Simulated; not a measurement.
# Sc3Cd: the cost of one run

Method: DFT PBEsol, scalar-relativistic, plane waves, PAW.

### Step 1. The system as given

It takes space group Fm-3m (No. 225, cubic). Conventional cell: a = 7.451 Å, b = 7.451 Å, c = 7.451 Å, α = 90.00°, β = 90.00°, γ = 90.00°. Cd (site symmetry m-3m) has 8 In at 3.23 Å as nearest neighbours. In (site symmetry -43m) is surrounded by 4 In at 3.23 Å and 4 Cd at 3.23 Å. In (site symmetry m-3m) is surrounded by 8 In at 3.23 Å.

Coordinates:

```xyz
4
Lattice="0.0000 3.7255 3.7255 3.7255 0.0000 3.7255 3.7255 3.7255 0.0000" Properties=species:S:1:pos:R:3 pbc="T T T"
Cd    0.0000    0.0000    0.0000
In    1.8628    1.8628    1.8628
In    5.5883    5.5883    5.5883
In    3.7255    3.7255    3.7255
```

The structure comes from the Materials Project (structure only).

### Step 2. Substitution of an element, cell strained: In → Sc, first probe

The change: Sc takes all sites of In, and lengths are scaled by 1.088 as a first guess of the size; strain xx, yy, zz, yz, xz, xy = -2.4, -2.4, -2.4, +0.0, +0.0, +0.0 %.

Input file input.yaml:

```yaml
crystal:
  lattice:
    - [0.0, 3.9571932677, 3.9571932677]
    - [3.9571932677, 0.0, 3.9571932677]
    - [3.9571932677, 3.9571932677, 0.0]
  atoms:
    - { symbol: Cd, position: [0.0, 0.0, 0.0] }
    - { symbol: Sc, position: [0.25, 0.25, 0.25] }
    - { symbol: Sc, position: [0.75, 0.75, 0.75] }
    - { symbol: Sc, position: [0.5, 0.5, 0.5] }
basis:
  ecutwfc: 420
kpoints:
  mp_grid: { grid: [4, 4, 4] }
hamiltonian:
  xc: pbesol
scf:
  occupations: { method: gaussian, width: 0.1 }
output:
  forces: true
  stress: true
  eigenvalues: true
```

What time and memory should one allow on 1 thread of an Arm CPU, shared host?

About 2 s, with a peak of 0.37 GiB.
